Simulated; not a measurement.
I need energies of removing a hydrogen of C2H7NOSn, SMILES CO[C](=N)[SnH3]. Use the program through its Python package. Use (for the species named): PBE0, def2-SVP basis, multiplicity 1, D3BJ dispersion.

```xyz
12

C    -1.5382    0.8716    1.1316
O    -0.4446    0.8273    0.2788
C     0.1206   -0.3726   -0.1363
N    -0.2172   -1.5199    0.2554
Sn    1.8654   -0.3032   -1.3819
H    -1.8445    2.0004    1.2714
H    -2.4233    0.4096    0.6458
H    -1.3326    0.4752    2.1014
H    -1.1184   -1.6305    0.9206
H     1.9082   -1.7165   -2.3612
H     1.7804    1.1413   -2.3404
H     3.3213   -0.2378   -0.3512
```

The script, `c2h7nosn_bde.py`:
```python
"""Cost of removing each kind of hydrogen from C2H7NOSn, fragments frozen."""

from dataclasses import dataclass

import dft as az


@dataclass
class RunConfig:
    basis_set: str = "def2-SVP"
    xc: str = "PBE0"
    vdw: str = "d3bj"


settings = RunConfig()


def energy(molecule, charge=0, unpaired=0):
    calc = (
        molecule.calculation()
        .basis(gaussian=settings.basis_set)
        .functional(settings.xc, dispersion=settings.vdw)
        .accuracy("high")
    )
    if charge:
        calc = calc.charge(charge)
    if unpaired:
        calc = calc.spin("collinear", total=unpaired)
    report = calc.run(threads=1, pin="off").report
    if report["published_state_doubts"]:
        print("  doubts:", report["published_state_doubts"])
    return report["free_energy_ev"]

GEOMETRY = """
C    -1.53820    0.87160    1.13160
O    -0.44460    0.82730    0.27880
C     0.12060   -0.37260   -0.13630
N    -0.21720   -1.51990    0.25540
Sn    1.86540   -0.30320   -1.38190
H    -1.84450    2.00040    1.27140
H    -2.42330    0.40960    0.64580
H    -1.33260    0.47520    2.10140
H    -1.11840   -1.63050    0.92060
H     1.90820   -1.71650   -2.36120
H     1.78040    1.14130   -2.34040
H     3.32130   -0.23780   -0.35120
"""

def without(molecule, index):
    rest = az.Crystal.molecule()
    for i, site in enumerate(molecule.cartesian_sites):
        if i != index:
            rest = rest.atom(site.symbol, site.position_ang)
    return rest

system = az.Crystal.molecule()
for line in GEOMETRY.strip().splitlines():
    symbol, *xyz = line.split()
    system = system.atom(symbol, [float(v) for v in xyz])

whole = energy(system, 0)
hydrogen = energy(az.Crystal.molecule().atom("H", (0, 0, 0)), 0, 1)
print(f"E(molecule) = {whole:.5f} eV, E(H) = {hydrogen:.5f} eV")
for index in [7, 8, 11]:
    radical = energy(without(system, index), 0, 1)
    print(f"H{index}: homolysis {(radical + hydrogen - whole):.3f} eV")
    anion = energy(without(system, index), -1)
    print(f"H{index}: loss of a proton {(anion - whole):.3f} eV")
```

`python c2h7nosn_bde.py` gives:
```text
E(molecule) = -11543.93951 eV, E(H) = -13.61361 eV
H7: homolysis 4.666 eV
H7: loss of a proton 18.032 eV
H8: homolysis 3.920 eV
H8: loss of a proton 16.650 eV
H11: homolysis 3.243 eV
H11: loss of a proton 15.747 eV
```

Notes:
- The settings weren't tested for convergence.
- The geometry is a force-field or estimated start, not a minimum of this method, and the basis set is short of its limit. All parts are taken at fixed geometry, without zero-point energy.
- def2 sets replace the cores of elements past krypton by effective core potentials.
- The spin-orbit lowering of heavy atoms is left out.
- Anions want diffuse functions, which this basis lacks.
- Wall time of the script: 2.2 min on 1 thread of Arm Neoverse V2, on a shared host, peak memory 0.74 GiB.

(Lines on the test bed's own set-up are left out of the output.)
